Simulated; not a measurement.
# Hf3Te2: a trial structure relaxed, part 3 of 4

The task: take a trial cell of Hf3Te2 to zero force and stress.

DFT PBE, scalar-relativistic, plane waves, PAW.

## Step 5: Full relaxation

The end of the coarse run is made exact in the group found at a tolerance of 0.06 Å and reduced to its primitive cell.

Input file input.yaml:

```yaml
crystal:
  lattice:
    - [4.7926343123, 0.0, 0.0]
    - [-2.3963171562, 4.1505430655, 0.0]
    - [0.0, 0.0, 6.0893779813]
  atoms:
    - { symbol: Hf, position: [0.3333333333, 0.6666666667, 0.6675467861] }
    - { symbol: Hf, position: [0.6666666667, 0.3333333333, 0.3324532139] }
    - { symbol: Hf, position: [0.0, 0.0, 0.0] }
    - { symbol: Te, position: [0.3333333333, 0.6666666667, 0.1918322063] }
    - { symbol: Te, position: [0.6666666667, 0.3333333333, 0.8081677937] }
basis:
  ecutwfc: 420
kpoints:
  mp_grid: { grid: [12, 12, 6] }
hamiltonian:
  xc: pbe
scf:
  occupations: { method: gaussian, width: 0.1 }
output:
  forces: true
  stress: true
  eigenvalues: true
relax:
  adjacent_minimum: "off"
  f_tol: 0.01
  max_steps: 80
  cell: { stress_tol: 0.05 }
```

Started as:

```bash
$ dft run input.yaml --threads 1 --pin off --max-ram 2560MiB --backend cpu --events-out ev --progress --plain --runs-dir out
```

What it wrote:

```text
Warning: RAYON_NUM_THREADS=1 ignored (pool sized by the plan → 1); use --threads N
Engine: dft, aarch64-unknown-linux-gnu
Pseudopotentials: kind: paw
Pseudopotential: Hf, paw, valence charge 26, recommended cutoff 420 eV (normal), Hf.paw
Pseudopotential: Te, paw, valence charge 16, recommended cutoff 420 eV (normal), Te.paw
Functional definition: PBE
  parameter kappa = 0.804
  parameter beta = 0.06672455060314922
  exchange = pbe_x(kappa = kappa, mu = beta*pi^2/3)
  correlation = pbe_c(beta = beta)
Crystal: 5 atoms, lattice volume = 121.130 Å³
Basis set: ecut = 420 eV, 2337 PW (Γ), exchange–correlation on 72×72×90 points (8 copies of the dense FFT grid, shifted against one another)
Bands: 66, of which v1, the nominal top of the filled ones, is band 55 counted from 1 (54 counted from 0)
Symmetry: 12 space group operations
Space group: P-3m1 (ITA 164), of the structure as read, at distance tolerance 4.9e-5 Å
k-points: 100 of 864
Non-local potential: Hf, projectors of the file, l = 0: 3, l = 1: 2, l = 2: 2, l = 3: 3
Non-local potential: Te, projectors of the file, l = 0: 2, l = 1: 2, l = 2: 2, l = 3: 2
PAW form: soft (Blöchl's): semilocal exchange-correlation on the pseudo side does not see the compensation charge
PAW one-centre angular grid: Hf, 590 points (default); XC on 64 Gauss nodes
PAW one-centre angular grid: Te, 590 points (default); XC on 64 Gauss nodes
Initial density: superposition of atomic densities (neutral atoms: chi_scale 0, normalization atom), corrected by the library's trained network
Initial wavefunctions: pseudopotential atomic-orbital guess
Functional: x = pbe(κ = 0.804, μ = 0.2195149727645171), c = pbe(β = 0.06672455060314922)
SCF iter   1: F=—  HF=-61124.242407 eV  |F-HF|=—  |Δ(HF+E_count)|=         —  Δρ=4.28e-3  dr2=3.38e-2  ethr=1.77e-3  ⟨swp⟩=5.9  Hψ=21907  notcnv=0  defer=1
preconditioner: auto → LDOS  [metal: Δε(μ)=0.008 eV  Ē_g=11.914 eV  σ=0.100 eV  W_gap=0.04  n_scr=40 (ndim 8)  ℏωp=27.4 eV  f_vac=0.022  D(μ)=3.62/eV (n_scr^D=22)  β→1.0]
SCF iter   2: F=—  HF=-61124.237107 eV  |F-HF|=—  |Δ(HF+E_count)|=   5.30e-3  Δρ=1.66e-3  dr2=4.14e-3  ethr=3.07e-5  ⟨swp⟩=2.0  Hψ=12461  notcnv=0  defer=316
SCF iter   3: F=—  HF=-61124.236908 eV  |F-HF|=—  |Δ(HF+E_count)|=   2.00e-4  Δρ=8.98e-4  dr2=1.62e-3  ethr=3.76e-6  ⟨swp⟩=2.0  Hψ=11848  notcnv=0  defer=316
SCF iter   4: F=—  HF=-61124.236188 eV  |F-HF|=—  |Δ(HF+E_count)|=   7.20e-4  Δρ=3.81e-4  dr2=3.83e-4  ethr=1.47e-6  ⟨swp⟩=2.0  Hψ=10179  notcnv=0  defer=316
SCF iter   5: F=—  HF=-61124.236110 eV  |F-HF|=—  |Δ(HF+E_count)|=   7.77e-5  Δρ=1.05e-4  dr2=1.69e-5  ethr=3.48e-7  ⟨swp⟩=2.0  Hψ=11119  notcnv=0  defer=316
SCF iter   6: F=—  HF=-61124.236094 eV  |F-HF|=—  |Δ(HF+E_count)|=   1.64e-5  Δρ=2.32e-5  dr2=6.83e-7  ethr=1.54e-8  ⟨swp⟩=2.0  Hψ=11794  notcnv=0  defer=316
SCF iter   7: F=-61124.236094 eV  HF=-61124.236094 eV  |F-HF|=2.01e-8  |Δ(HF+E_count)|=   2.13e-7  Δρ=6.32e-6  dr2=5.08e-8  ethr=9.09e-11  ⟨swp⟩=9.9  Hψ=30320  notcnv=0
SCF 1 converged in 7 iterations: F = -61124.236094 eV  dr2 = 5.08e-8
relax step   1: F+E_penalty+E_count = -61124.23609407 eV  Δ(F+E_penalty+E_count) = +0.000e0 eV  max|allowed force component| = 5.410e-2 eV/Å  Δτ_max = 0.0000 Å  P = -0.060 GPa  Ω = 121.130 Å³  (7 SCF iters, dr2 threshold 1.00e-7 eV, accepted)
Crystal: 5 atoms, lattice volume = 121.035 Å³
Basis set: ecut = 420 eV, 2325 PW (Γ), exchange–correlation on 72×72×90 points (8 copies of the dense FFT grid, shifted against one another)
Initial density: handed on by an earlier stage of this run
Initial wavefunctions: those handed on with the density
iter 1 solved again at ethr=3.23e-5 eV; its pass at ethr=3.10e-3 eV (dr2=3.56e-2 eV) is discarded
SCF iter   1: F=—  HF=-61124.245688 eV  |F-HF|=—  |Δ(HF+E_count)|=         —  Δρ=2.71e-3  dr2=3.50e-2  ethr=3.23e-5  ⟨swp⟩=1.2  Hψ=27020  notcnv=0
preconditioner: auto → LDOS  [metal: Δε(μ)=0.006 eV  Ē_g=11.951 eV  σ=0.100 eV  W_gap=0.03  n_scr=40 (ndim 8)  ℏωp=27.4 eV  f_vac=0.022  D(μ)=3.70/eV (n_scr^D=22)  β→1.0]
SCF iter   2: F=—  HF=-61124.243211 eV  |F-HF|=—  |Δ(HF+E_count)|=   2.48e-3  Δρ=2.03e-3  dr2=1.48e-2  ethr=3.19e-5  ⟨swp⟩=2.1  Hψ=12906  notcnv=0
SCF iter   3: F=—  HF=-61124.240498 eV  |F-HF|=—  |Δ(HF+E_count)|=   2.71e-3  Δρ=4.60e-4  dr2=5.52e-4  ethr=1.34e-5  ⟨swp⟩=2.0  Hψ=12757  notcnv=0
SCF iter   4: F=—  HF=-61124.240394 eV  |F-HF|=—  |Δ(HF+E_count)|=   1.04e-4  Δρ=9.05e-5  dr2=1.82e-5  ethr=5.02e-7  ⟨swp⟩=2.0  Hψ=11806  notcnv=0
SCF iter   5: F=—  HF=-61124.240393 eV  |F-HF|=—  |Δ(HF+E_count)|=   4.63e-7  Δρ=2.40e-5  dr2=9.43e-7  ethr=1.66e-8  ⟨swp⟩=2.0  Hψ=9742  notcnv=0
SCF iter   6: F=-61124.240393 eV  HF=-61124.240393 eV  |F-HF|=1.42e-7  |Δ(HF+E_count)|=   4.14e-7  Δρ=8.66e-6  dr2=1.13e-7  ethr=4.55e-10  ⟨swp⟩=5.8  Hψ=27599  notcnv=0
SCF 2 converged in 6 iterations: F = -61124.240393 eV  dr2 = 1.13e-7
relax step   2: F+E_penalty+E_count = -61124.24039272 eV  Δ(F+E_penalty+E_count) = -4.299e-3 eV  max|allowed force component| = 2.565e-2 eV/Å  Δτ_max = 0.0230 Å  P = +0.111 GPa  Ω = 121.035 Å³  energy of the carried Pulay correction = +2.084e-5 eV  (6 SCF iters, dr2 threshold 5.00e-7 eV, accepted)
Crystal: 5 atoms, lattice volume = 121.798 Å³
Basis set: ecut = 420 eV, 2353 PW (Γ), exchange–correlation on 72×72×90 points (8 copies of the dense FFT grid, shifted against one another)
iter 1 solved again at ethr=2.85e-5 eV; its pass at ethr=3.10e-3 eV (dr2=3.13e-2 eV) is discarded
SCF iter   1: F=—  HF=-61124.243978 eV  |F-HF|=—  |Δ(HF+E_count)|=         —  Δρ=2.98e-3  dr2=3.04e-2  ethr=2.85e-5  ⟨swp⟩=1.2  Hψ=29101  notcnv=0
preconditioner: auto → LDOS  [metal: Δε(μ)=0.003 eV  Ē_g=11.937 eV  σ=0.100 eV  W_gap=0.02  n_scr=40 (ndim 8)  ℏωp=27.3 eV  f_vac=0.024  D(μ)=3.66/eV (n_scr^D=22)  β→1.0]
SCF iter   2: F=—  HF=-61124.240279 eV  |F-HF|=—  |Δ(HF+E_count)|=   3.70e-3  Δρ=1.34e-3  dr2=5.96e-3  ethr=2.76e-5  ⟨swp⟩=2.2  Hψ=11569  notcnv=0
SCF iter   3: F=—  HF=-61124.239378 eV  |F-HF|=—  |Δ(HF+E_count)|=   9.01e-4  Δρ=5.10e-4  dr2=5.78e-4  ethr=5.42e-6  ⟨swp⟩=2.0  Hψ=11005  notcnv=0
SCF iter   4: F=—  HF=-61124.239241 eV  |F-HF|=—  |Δ(HF+E_count)|=   1.37e-4  Δρ=1.08e-4  dr2=2.16e-5  ethr=5.26e-7  ⟨swp⟩=2.0  Hψ=10592  notcnv=0
SCF iter   5: F=—  HF=-61124.239255 eV  |F-HF|=—  |Δ(HF+E_count)|=   1.43e-5  Δρ=4.81e-5  dr2=2.27e-6  ethr=1.96e-8  ⟨swp⟩=2.0  Hψ=11662  notcnv=0
SCF iter   6: F=-61124.239252 eV  HF=-61124.239252 eV  |F-HF|=7.05e-9  |Δ(HF+E_count)|=   2.61e-6  Δρ=1.39e-5  dr2=1.68e-7  ethr=1.77e-10  ⟨swp⟩=4.1  Hψ=31987  notcnv=0
the search or the solves at the SCF's close seem to have found levels that the self-consistency loop had missed (the run counts 1). By its estimate they hold under 1e-12 electrons; where the run keeps them, the occupations were computed again with them
SCF 3 converged in 6 iterations: F = -61124.239252 eV  dr2 = 1.68e-7
relax step   3: F+E_penalty+E_count = -61124.23925236 eV  Δ(F+E_penalty+E_count) = +1.140e-3 eV  max|allowed force component| = 7.725e-2 eV/Å  Δτ_max = 0.0220 Å  P = -0.432 GPa  Ω = 121.798 Å³  energy of the carried Pulay correction = -1.457e-4 eV  (6 SCF iters, dr2 threshold 1.95e-7 eV, rejected (line search))
Crystal: 5 atoms, lattice volume = 121.091 Å³
iter 1 solved again at ethr=1.73e-5 eV; its pass at ethr=3.10e-3 eV (dr2=1.90e-2 eV) is discarded
SCF iter   1: F=—  HF=-61124.244661 eV  |F-HF|=—  |Δ(HF+E_count)|=         —  Δρ=2.25e-3  dr2=1.92e-2  ethr=1.73e-5  ⟨swp⟩=1.7  Hψ=28253  notcnv=0
preconditioner: auto → LDOS  [metal: Δε(μ)=0.011 eV  Ē_g=11.947 eV  σ=0.100 eV  W_gap=0.06  n_scr=40 (ndim 8)  ℏωp=27.4 eV  f_vac=0.022  D(μ)=3.64/eV (n_scr^D=22)  β→1.0]
SCF iter   2: F=—  HF=-61124.242431 eV  |F-HF|=—  |Δ(HF+E_count)|=   2.23e-3  Δρ=1.07e-3  dr2=4.19e-3  ethr=1.73e-5  ⟨swp⟩=2.0  Hψ=11154  notcnv=0
SCF iter   3: F=—  HF=-61124.241816 eV  |F-HF|=—  |Δ(HF+E_count)|=   6.15e-4  Δρ=3.87e-4  dr2=3.50e-4  ethr=3.81e-6  ⟨swp⟩=2.0  Hψ=10552  notcnv=0
SCF iter   4: F=—  HF=-61124.241740 eV  |F-HF|=—  |Δ(HF+E_count)|=   7.58e-5  Δρ=8.07e-5  dr2=1.31e-5  ethr=3.18e-7  ⟨swp⟩=2.0  Hψ=10495  notcnv=0
SCF iter   5: F=—  HF=-61124.241745 eV  |F-HF|=—  |Δ(HF+E_count)|=   5.15e-6  Δρ=3.06e-5  dr2=8.48e-7  ethr=1.19e-8  ⟨swp⟩=2.0  Hψ=10882  notcnv=0
SCF iter   6: F=—  HF=-61124.241742 eV  |F-HF|=—  |Δ(HF+E_count)|=   3.14e-6  Δρ=1.04e-5  dr2=9.42e-8  ethr=7.71e-10  ⟨swp⟩=2.0  Hψ=12115  notcnv=0
SCF iter   7: F=—  HF=-61124.241742 eV  |F-HF|=—  |Δ(HF+E_count)|=   6.24e-9  Δρ=3.95e-6  dr2=1.89e-8  ethr=8.57e-11  ⟨swp⟩=2.0  Hψ=11814  notcnv=0
SCF iter   8: F=—  HF=-61124.241742 eV  |F-HF|=—  |Δ(HF+E_count)|=   5.11e-9  Δρ=1.13e-6  dr2=3.47e-9  ethr=1.72e-11  ⟨swp⟩=2.0  Hψ=11769  notcnv=0
SCF iter   9: F=—  HF=-61124.241742 eV  |F-HF|=—  |Δ(HF+E_count)|=  2.62e-10  Δρ=3.93e-7  dr2=3.81e-10  ethr=3.15e-12  ⟨swp⟩=2.0  Hψ=7317  notcnv=0
SCF iter  10: F=-61124.241742 eV  HF=-61124.241742 eV  |F-HF|=2.91e-11  |Δ(HF+E_count)|=  7.28e-12  Δρ=1.30e-7  dr2=2.78e-11  ethr=1.00e-12  ⟨swp⟩=5.0  Hψ=25832  notcnv=0
SCF 4 converged in 10 iterations: F = -61124.241742 eV  dr2 = 2.78e-11
relax step   4: F+E_penalty+E_count = -61124.24174234 eV  Δ(F+E_penalty+E_count) = -1.350e-3 eV  max|allowed force component| = 3.971e-2 eV/Å  Δτ_max = 0.0040 Å  P = +0.072 GPa  Ω = 121.091 Å³  energy of the carried Pulay correction = +8.550e-6 eV  (10 SCF iters, accepted)
Crystal: 5 atoms, lattice volume = 121.180 Å³
iter 1 solved again at ethr=1.71e-6 eV; its pass at ethr=3.10e-3 eV (dr2=1.88e-3 eV) is discarded
SCF iter   1: F=—  HF=-61124.242279 eV  |F-HF|=—  |Δ(HF+E_count)|=         —  Δρ=6.55e-4  dr2=1.85e-3  ethr=1.71e-6  ⟨swp⟩=2.2  Hψ=26269  notcnv=0
preconditioner: auto → LDOS  [metal: Δε(μ)=0.018 eV  Ē_g=11.946 eV  σ=0.100 eV  W_gap=0.10  n_scr=40 (ndim 8)  ℏωp=27.4 eV  f_vac=0.023  D(μ)=3.65/eV (n_scr^D=22)  β→1.0]
SCF iter   2: F=—  HF=-61124.242097 eV  |F-HF|=—  |Δ(HF+E_count)|=   1.82e-4  Δρ=3.70e-4  dr2=5.17e-4  ethr=1.68e-6  ⟨swp⟩=2.0  Hψ=10416  notcnv=0
SCF iter   3: F=—  HF=-61124.242015 eV  |F-HF|=—  |Δ(HF+E_count)|=   8.16e-5  Δρ=1.12e-4  dr2=3.19e-5  ethr=4.70e-7  ⟨swp⟩=2.0  Hψ=10533  notcnv=0
SCF iter   4: F=—  HF=-61124.242008 eV  |F-HF|=—  |Δ(HF+E_count)|=   6.60e-6  Δρ=2.26e-5  dr2=1.05e-6  ethr=2.90e-8  ⟨swp⟩=2.0  Hψ=10462  notcnv=0
SCF iter   5: F=-61124.242008 eV  HF=-61124.242008 eV  |F-HF|=1.26e-8  |Δ(HF+E_count)|=   7.13e-8  Δρ=3.35e-6  dr2=1.19e-8  ethr=8.96e-11  ⟨swp⟩=7.0  Hψ=32558  notcnv=0
SCF 5 converged in 5 iterations: F = -61124.242008 eV  dr2 = 1.19e-8
relax step   5: F+E_penalty+E_count = -61124.24200847 eV  Δ(F+E_penalty+E_count) = -2.661e-4 eV  max|allowed force component| = 1.165e-3 eV/Å  Δτ_max = 0.0059 Å  P = +0.015 GPa  Ω = 121.180 Å³  energy of the carried Pulay correction = -1.101e-5 eV  (5 SCF iters, dr2 threshold 9.85e-8 eV, accepted)
Initial wavefunctions: pseudopotential atomic-orbital guess (no wavefunctions were taken with the density)
iter 1 solved again at ethr=3.06e-8 eV; its pass at ethr=3.10e-3 eV (dr2=3.37e-5 eV) is discarded
SCF iter   1: F=—  HF=-61124.241931 eV  |F-HF|=—  |Δ(HF+E_count)|=         —  Δρ=1.15e-4  dr2=3.60e-7  ethr=3.06e-8  ⟨swp⟩=4.0  Hψ=42068  notcnv=0
preconditioner: auto → LDOS  [metal: Δε(μ)=0.018 eV  Ē_g=11.945 eV  σ=0.100 eV  W_gap=0.10  n_scr=40 (ndim 8)  ℏωp=27.4 eV  f_vac=0.023  D(μ)=3.65/eV (n_scr^D=22)  β→1.0]
SCF iter   2: F=—  HF=-61124.242021 eV  |F-HF|=—  |Δ(HF+E_count)|=   8.96e-5  Δρ=3.66e-6  dr2=2.08e-8  ethr=3.28e-10  ⟨swp⟩=2.0  Hψ=11230  notcnv=0
SCF iter   3: F=—  HF=-61124.242021 eV  |F-HF|=—  |Δ(HF+E_count)|=   5.14e-9  Δρ=4.23e-6  dr2=2.46e-8  ethr=1.89e-11  ⟨swp⟩=3.0  Hψ=13443  notcnv=0
SCF iter   4: F=—  HF=-61124.242021 eV  |F-HF|=—  |Δ(HF+E_count)|=   2.34e-8  Δρ=2.73e-7  dr2=1.50e-10  ethr=1.89e-11  ⟨swp⟩=2.1  Hψ=12046  notcnv=0
SCF iter   5: F=-61124.242021 eV  HF=-61124.242021 eV  |F-HF|=3.64e-11  |Δ(HF+E_count)|=  2.91e-11  Δρ=1.39e-7  dr2=3.62e-11  ethr=1.00e-12  ⟨swp⟩=6.4  Hψ=28172  notcnv=0
SCF 6 converged in 5 iterations: F = -61124.242021 eV  dr2 = 3.62e-11
relax step   6: F+E_penalty+E_count = -61124.24202105 eV  Δ(F+E_penalty+E_count) = -1.258e-5 eV  max|allowed force component| = 1.140e-3 eV/Å  Δτ_max = 0.0000 Å  P = +0.015 GPa  Ω = 121.180 Å³  stress off target by 1.83e-2 GPa  SCF on the basis re-selected at this cell (its energy is not comparable with the rows above)  (5 SCF iters)
basis re-selected at this cell: Δ(F+E_penalty+E_count) = -1.258e-5 eV, ΔP = -0.000 GPa vs the last step (what re-selecting the basis moved, of the pressure what is left beyond the Pulay correction that the steps carried, after the strain that the cell walked since its last selection, with what the two solves' SCF thresholds leave and, on support functions, any second-order correction that the steps lacked; it is no measure of the basis error at this ecutwfc). This SCF's stress stands 1.83e-2 GPa from its target on what of the cell is left free (relax.cell.stress_tol is 5.00e-2 GPa) and its largest allowed force component is 1.14e-3 eV/Å (relax.f_tol is 1.00e-2 eV/Å): within both
SCF converged after 5 iterations
Free energy (F): -61124.242021 eV
Harris-Foulkes:  -61124.242021 eV  (|F-HF|=3.64e-11)
Internal energy: -61124.223791 eV  (E = F + TS)
E sigma→0 (E₀):  -61124.232906 eV
Entropy (-TS):   -0.018230 eV (-3.646 meV/atom)
Fermi energy:    17.148853 eV
--- Per-component energies (eV) ---
  E_band       = -462.559215
  E_kinetic    = 1636.791046
  E_local      = -19129.453867  (includes V_loc(G=0)·N_el)
  E_nonlocal   = -4354.470952
  E_hartree    = 9439.547121
  E_xc         = -1148.974273
  E_vxc        = -1008.083400  (∫ρ·V_xc dr)
  E_paw        = -30106.254707  (= ΣΔE_a)
  E_vpaw       = 3513.563839  (= ΣTr[D̂ρ^β])
  E_aug_tail   = -0.000401  (compensation charges beyond the density's cutoff)
  E_ewald      = -17461.407758
  E_smearing   = -0.018230  (= −TS)
  E_closure    = -0.000000  (closes the sum)
  Σ components = -61124.242021   (vs F -61124.242021, Δ=0.00e0)
--- Forces (eV/Å), atoms counted from 1 ---
  atom   1  Hf    -0.00000000     0.00000000    -0.00042731
  atom   2  Hf     0.00000000    -0.00000000     0.00042731
  atom   3  Hf     0.00000000     0.00000000     0.00000000
  atom   4  Te     0.00000000    -0.00000000     0.00114017
  atom   5  Te    -0.00000000     0.00000000    -0.00114017
  max |Σ_I F_I| component: 2.89e-18 eV/Å
--- Stress (GPa, compression-positive) ---
        0.018305       0.000000      -0.000000
        0.000000       0.018305      -0.000000
       -0.000000      -0.000000       0.007765
  P = ⅓ Tr σ = 0.0148 GPa (0.148 kbar)
--- Band table (eV; the first three rows and the last of 100) ---
  k-point 0: bands = ["-45.5205", "-45.4270", "-45.4190", "-20.9224", "-20.9224", "-20.9174", "-20.9174", "-20.9147", "-20.9121", "-20.9006", "-20.9006", "-20.8890", "-20.8890", "-14.2229", "-14.2122", "-14.2122", "-14.1512", "-14.1443", "-14.1443", "-14.0542", "-14.0542", "-14.0485", "3.1190", "4.3558", "4.4780", "4.4780", "4.5043", "4.5043", "4.5082", "4.5099", "4.5398", "4.5726", "4.5798", "4.5841", "4.5841", "4.5850", "4.5888", "4.5896", "4.5896", "4.5989", "4.6027", "4.6027", "4.6079", "4.6079", "5.0765", "11.0595", "11.5930", "11.5930", "13.0369", "13.0369", "14.3727", "15.1650", "15.1650", "16.0381", "16.7713", "17.9043", "17.9043", "18.1728", "18.2385", "18.2385", "19.7463", "19.7463", "19.9203", "19.9203", "20.1489", "20.1795"]
  k-point 1: bands = ["-45.5205", "-45.4271", "-45.4188", "-20.9227", "-20.9227", "-20.9172", "-20.9172", "-20.9162", "-20.9116", "-20.9006", "-20.9006", "-20.8890", "-20.8890", "-14.2243", "-14.2157", "-14.2157", "-14.1428", "-14.1367", "-14.1367", "-14.0583", "-14.0583", "-14.0540", "3.1982", "4.3403", "4.4780", "4.4780", "4.5043", "4.5043", "4.5045", "4.5099", "4.5341", "4.5675", "4.5797", "4.5838", "4.5838", "4.5851", "4.5902", "4.5902", "4.5954", "4.5999", "4.6027", "4.6027", "4.6080", "4.6080", "5.0491", "10.9882", "11.5356", "11.5356", "13.0587", "13.0587", "13.7240", "15.2906", "15.2906", "16.0486", "17.3384", "17.5944", "17.5944", "18.7045", "18.7045", "19.0301", "19.2939", "19.3046", "19.3046", "20.3636", "20.3636", "20.6576"]
  k-point 2: bands = ["-45.5204", "-45.4275", "-45.4185", "-20.9231", "-20.9231", "-20.9184", "-20.9169", "-20.9169", "-20.9112", "-20.9006", "-20.9006", "-20.8890", "-20.8890", "-14.2264", "-14.2214", "-14.2214", "-14.1228", "-14.1202", "-14.1202", "-14.0689", "-14.0689", "-14.0689", "3.3871", "4.2853", "4.4780", "4.4780", "4.4925", "4.5043", "4.5043", "4.5099", "4.5262", "4.5644", "4.5795", "4.5833", "4.5833", "4.5854", "4.5914", "4.5914", "4.5975", "4.6026", "4.6026", "4.6080", "4.6082", "4.6082", "4.9812", "10.9586", "11.4326", "11.4326", "12.6883", "13.0882", "13.0882", "15.5774", "15.5774", "16.3625", "17.3314", "17.3314", "17.9715", "18.7906", "18.7906", "18.8182", "19.4262", "19.4262", "20.1889", "20.8636", "20.8636", "21.4045"]
  k-point 99: bands = ["-45.5197", "-45.4233", "-45.4233", "-20.9186", "-20.9185", "-20.9185", "-20.9177", "-20.9142", "-20.9142", "-20.9002", "-20.8949", "-20.8949", "-20.8895", "-14.2781", "-14.2781", "-14.2625", "-14.0969", "-14.0969", "-14.0907", "-14.0727", "-14.0569", "-14.0569", "4.3378", "4.3378", "4.4514", "4.4774", "4.4774", "4.5066", "4.5225", "4.5242", "4.5242", "4.5689", "4.5689", "4.5787", "4.5787", "4.5828", "4.5900", "4.5900", "4.5912", "4.6020", "4.6095", "4.6095", "4.6133", "4.7369", "4.7369", "10.4542", "10.4542", "10.5712", "13.1876", "13.2568", "13.2568", "16.2329", "16.4732", "16.4732", "16.5672", "16.6189", "17.8022", "17.8022", "18.2019", "18.9008", "18.9008", "20.3253", "20.3253", "21.3445", "21.4635", "21.4635"]
--- Relaxed structure (5 steps of the walk, 4 accepted, 1 SCFs on fresh bases) ---
  F+E_penalty+E_count = -61124.24202105 eV   max|allowed force component| = 1.140e-3 eV/Å   (the final SCF, on the basis selected at the relaxed cell)
  cell:  # Å, volume = 121.1805 Å³
    - [4.827839610416763, 2.9079419747318265e-11, -5.0329883621336585e-34]
    - [-2.413919805233566, 4.181031748003145, 4.805230188374642e-34]
    - [-6.394764656664916e-34, 3.3578687000248205e-34, 6.003386146938294]
  atoms:
    - { symbol: Hf, position: [0.3333333333333333, 0.6666666666666666, 0.6729700210829872] }
    - { symbol: Hf, position: [0.6666666666666667, 0.33333333333333326, 0.32702997891701246] }
    - { symbol: Hf, position: [1.1290632574048651e-36, 5.606893634754238e-36, -1.2868893973670072e-85] }
    - { symbol: Te, position: [0.3333333333333333, 0.6666666666666666, 0.19227426454595278] }
    - { symbol: Te, position: [0.6666666666666667, 0.33333333333333326, 0.8077257354540474] }
```

Wall time 5.5 min (1 thread of Arm Neoverse V1, shared host); peak memory 0.8 GiB.

Relaxation path:

| step | energy from step 1 (eV/cell) | largest force component (eV/Å) | pressure (GPa) | volume (Å³) |
| --- | --- | --- | --- | --- |
| 1 | 0.0000 | 0.0541 | -0.06 | 121.13 |
| 2 | -0.0043 | 0.0257 | 0.11 | 121.03 |
| 3 | -0.0032 | 0.0772 | -0.43 | 121.80 |
| 4 | -0.0056 | 0.0397 | 0.07 | 121.09 |
| 5 | -0.0059 | 0.0012 | 0.01 | 121.18 |
| 6 | -0.0059 | 0.0011 | 0.01 | 121.18 |

Step 1 is the start. Step 6 repeats the geometry before it on a plane-wave basis chosen anew for that cell, so its energy need not be comparable with the rows above. Step 3 was tried and not accepted.

|  | before | after | change |
| --- | --- | --- | --- |
| a (Å) | 4.793 | 4.828 | +0.7 % |
| b (Å) | 4.793 | 4.828 | +0.7 % |
| c (Å) | 6.089 | 6.003 | -1.4 % |
| volume (Å³/atom) | 24.23 | 24.24 | 0.0 % |
| shortest distance (Å) | 2.896 | 2.886 | -0.4 % |
| space group (0.01 Å) | P-3m1 | P-3m1 | same |

The run keeps the 12 symmetry operations of the start, so it could not have lowered the symmetry.

(Continued in part 4 of 4.)
